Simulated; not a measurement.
# CH6SSn: rigid scan of one bond length

Aim: a rigid scan of one bond length, for CH6SSn, run from a script.

Computed with an electronic-structure code through its Python package. Level of theory: PBE0/def2-SVP.

**1. The structure**

Bond lengths: C1–Sn2 2.075 Å, Sn2–S3 2.390 Å, C1–H4 1.172 Å, C1–H5 1.116 Å, C1–H6 1.135 Å, Sn2–H7 1.766 Å, Sn2–H8 1.715 Å, S3–H9 1.409 Å. Angles: C1–Sn2–S3 108.6°, C1–Sn2–H7 110.0°, C1–Sn2–H8 110.5°, S3–Sn2–H7 109.1°, S3–Sn2–H8 109.2°, H7–Sn2–H8 109.4°, Sn2–C1–H4 109.6°, Sn2–C1–H5 112.8°, Sn2–C1–H6 113.1°, H4–C1–H5 108.8°, H4–C1–H6 106.7°, H5–C1–H6 105.6°, Sn2–S3–H9 95.2°.

ch6ssn.xyz, read by the script:

```xyz
9

C    -0.91550    0.73540   -0.53010
Sn    0.58550   -0.67240   -0.26310
S     1.77380   -0.14740    1.74350
H    -0.43980    1.80100   -0.63490
H    -1.64890    0.74980    0.31110
H    -1.52920    0.55880   -1.46790
H     1.70570   -0.62710   -1.62770
H    -0.08410   -2.24540   -0.12730
H     0.64110   -0.19890    2.57940
```

**2. Script**

scan_ch6ssn.py reads:

```python
# -*- coding: utf-8 -*-
'''Potential curve of CH6SSn along one bond.'''

import dft as az
import matplotlib.pyplot as plt
import numpy as np

molecule = az.Crystal.molecule_from_extxyz('ch6ssn.xyz')

symbols = [site.symbol for site in molecule.cartesian_sites]
start = np.array([site.position_ang for site in molecule.cartesian_sites])
axis = (start[5] - start[0]) / np.linalg.norm(start[5] - start[0])
moving = [5]
lengths, energies = [0.998, 1.044, 1.089, 1.135, 1.18, 1.225, 1.271, 1.339], []
for length in lengths:
    xyz = start.copy()
    xyz[moving] += (length - np.linalg.norm(start[5] - start[0])) * axis
    point = az.Crystal.molecule()
    for symbol, place in zip(symbols, xyz):
        point = point.atom(symbol, place.tolist())
    setup = point.calculation().basis(gaussian='def2-SVP').functional('PBE0')
    report = setup.run(threads=1, backend='cpu').report
    energies.append(report['free_energy_ev'])
    print(f'r = {length:6.3f} A  E = {energies[-1]:.5f} eV  <S^2> = {abs(report["mean_field"]["state"]["spin_squared"]):.3f}')

# quartic fit about the minimum
fit = np.polynomial.Polynomial.fit(lengths, np.array(energies) - min(energies), 4).convert()
roots = [r.real for r in fit.deriv().roots() if abs(r.imag) < 1e-9 and fit.deriv(2)(r.real) > 0]
r_e = min(roots, key=lambda r: abs(r - lengths[int(np.argmin(energies))]))
print(f'minimum of the fit at {r_e:.4f} A, force constant {fit.deriv(2)(r_e):.2f} eV/A^2')
plt.figure(figsize=(4.5, 3))
plt.plot(lengths, np.array(energies) - min(energies), 'o-')
plt.xlabel('bond length (A)')
plt.ylabel('E - E(min) (eV)')
plt.tight_layout()
plt.savefig('scan.png', dpi=100)
```

**3. The input behind the calls**

The package turns the script's settings into the engine's input (first run):

```yaml
crystal:
  periodic: [false, false, false]
  atoms:
    - { symbol: C, position_ang: [-0.9155, 0.7354, -0.5301] }
    - { symbol: Sn, position_ang: [0.5855, -0.6724, -0.2631] }
    - { symbol: S, position_ang: [1.7738, -0.1474, 1.7435] }
    - { symbol: H, position_ang: [-0.4398, 1.801, -0.6349] }
    - { symbol: H, position_ang: [-1.6489, 0.7498, 0.3111] }
    - { symbol: H, position_ang: [-1.455320612622887, 0.5800597357190779, -1.355004302619755] }
    - { symbol: H, position_ang: [1.7057, -0.6271, -1.6277] }
    - { symbol: H, position_ang: [-0.0841, -2.2454, -0.1273] }
    - { symbol: H, position_ang: [0.6411, -0.1989, 2.5794] }
basis:
  gaussian:
    orbitals: def2-SVP
hamiltonian:
  xc: pbe0
```

**4. The run**

The run is started by

```bash
$ python scan_ch6ssn.py
```

Standard output:

```text
r =  0.998 A  E = -17792.16624 eV  <S^2> = 0.000
r =  1.044 A  E = -17792.32526 eV  <S^2> = 0.000
r =  1.089 A  E = -17792.38473 eV  <S^2> = 0.000
r =  1.135 A  E = -17792.36959 eV  <S^2> = 0.000
r =  1.180 A  E = -17792.29764 eV  <S^2> = 0.000
r =  1.225 A  E = -17792.18263 eV  <S^2> = 0.000
r =  1.271 A  E = -17792.03158 eV  <S^2> = 0.000
r =  1.339 A  E = -17791.76459 eV  <S^2> = 0.000
minimum of the fit at 1.1015 A, force constant 33.95 eV/A^2
```

Run time: 20 s. Hardware: 1 thread of AMD EPYC 7B13 (Zen 3), shared host; peak memory 0.28 GiB.

**5. Inputs of later runs**

The engine's inputs for some of the other runs:

Run 4, against run 1:

```diff
@@ -9 +9 @@
-    - { symbol: H, position_ang: [-1.455320612622887, 0.5800597357190779, -1.355004302619755] }
+    - { symbol: H, position_ang: [-1.529424243814606, 0.5587354709831196, -1.468242668811044] }
```

Run 7, against run 1:

```diff
@@ -9 +9 @@
-    - { symbol: H, position_ang: [-1.455320612622887, 0.5800597357190779, -1.355004302619755] }
+    - { symbol: H, position_ang: [-1.6029869725888672, 0.5375668578145771, -1.580654477584878] }
```

Run 8, against run 1:

```diff
@@ -9 +9 @@
-    - { symbol: H, position_ang: [-1.455320612622887, 0.5800597357190779, -1.355004302619755] }
+    - { symbol: H, position_ang: [-1.6397683369759979, 0.5269825512303059, -1.6368603819717955] }
```

**6. The runs side by side**

From the records of these 8 runs:

```tsv
run	distance (Å)	energy from run 3 (eV)	SCF cycles	CPU time (s)
1	1.00	0.2185	17	2.3
2	1.04	0.0595	17	2.3
3	1.09	0.0000	17	2.3
4	1.14	0.0151	17	2.3
5	1.18	0.0871	16	2.3
6	1.23	0.2021	16	2.2
7	1.27	0.3532	16	2.2
8	1.34	0.6201	16	2.3
```

**7. Outcome**

```
                        quantity     value
bond length at the fit's minimum  1.1015 Å
                   runs compared         8
                 range of energy  0.620 eV
      lowest point, distance (Å)      1.09
```

What this shows: The curve has its lowest point inside the range, at 1.09. The ends stand 0.218 and 0.62 eV above it. The distance scanned is the script's pair 0, 5. What to keep in mind:
- The rest of the molecule is held rigid at a force-field or estimated start geometry, and the basis set is modest; single-reference methods fail as a bond breaks.
- def2 sets replace the cores of elements past krypton by effective core potentials.
- The orbitals are restricted, so S² is zero by construction.
